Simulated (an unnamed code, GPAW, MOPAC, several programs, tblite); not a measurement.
## Many methods on one cell: CSnHH (chair-type functionalised monolayer)

A free-standing chair-type functionalised monolayer of CSnHH, relaxed with r2SCAN in the unnamed code, was computed with several methods. The sheet's in-plane cell has a = 3.576 Å, b = 3.576 Å (γ = 120.0°), and its outermost atoms lie 3.48 Å apart along the normal. C is surrounded by 1 H at 1.10 Å and 3 Sn at 2.17 Å; Sn is surrounded by 1 H at 1.72 Å and 3 C at 2.17 Å; H is surrounded by 1 C at 1.10 Å; H is surrounded by 1 Sn at 1.72 Å. (Calculated; spin-unpolarised; the phase may be known or hypothetical.)

```cif
data_structure
_symmetry_space_group_name_H-M 'P 1'
_symmetry_Int_Tables_number 1
_cell_length_a 3.5757
_cell_length_b 3.5757
_cell_length_c 30.6317
_cell_angle_alpha 90.000
_cell_angle_beta 90.000
_cell_angle_gamma 120.000
_cell_volume 339.18
loop_
_atom_site_label
_atom_site_type_symbol
_atom_site_fract_x
_atom_site_fract_y
_atom_site_fract_z
_atom_site_occupancy
C1 C 0.33333 0.66667 0.33718 1
Sn1 Sn 0.66667 0.33333 0.31551 1
H1 H 0.33333 0.66667 0.37294 1
H2 H 0.66667 0.33333 0.25932 1
```
Two periodic directions, a and b.

Gaps and times are for a single point on this cell. Times are rough, from shared hosts (Arm Neoverse V2), and each method has its own mesh and cell size. PM6 (MOPAC), PM7 (MOPAC), GFN1-xTB (tblite), GFN2-xTB (tblite) treat a cluster of cells at its zone centre, which samples few k points: where these miss a band edge, the gap comes out too large for that reason alone. Gaps from k meshes are read at a limited set of points (mesh, symmetry points, PBE's band edges), so each method's own least gap may be somewhat smaller. xTB and the PM methods were fitted mostly to molecules, and can miss a solid's gap by electronvolts. Minimal bases can be far off for gaps. GLLB-SC's gap includes the derivative discontinuity. d marks a direct gap, i an indirect one (no mark: not told apart).

| method | kind | gap (eV) | atoms computed | processor time |
| --- | --- | --- | --- | --- |
| PM6 (MOPAC) | semi-empirical | 9.03 | 36 | – |
| PM7 (MOPAC) | semi-empirical | 9.46 | 36 | – |
| GFN1-xTB (tblite) | tight binding | 2.31 | 36 | – |
| GFN2-xTB (tblite) | tight binding | 1.68 | 36 | – |
| light PBE (260 eV and a coarse mesh) | light plane-wave | 2.22 d | 4 | 3.1 s |
| PBE/single zeta (GPAW) | small basis | 3.08 d | 4 | – |
| PBE | semilocal | 2.27 d | 4 | 13 s |
| r2SCAN | semilocal | 2.60 d | 4 | 30 s |
| GLLB-SC (GPAW) | model potential | 3.70 | 4 | – |

Against r2SCAN (2.60 eV) and with closed or daggered gaps left aside, the nearest gap at the points sampled is that of GFN1-xTB (tblite) (-0.29 eV) and the farthest that of PM7 (MOPAC) (+6.86 eV). r2SCAN is only a yardstick of convenience: semilocal gaps usually lie below measured ones, which GLLB-SC and hybrids aim to mend.

Spin-orbit coupling is left out, which matters wherever the heavy atoms make up the band edges.
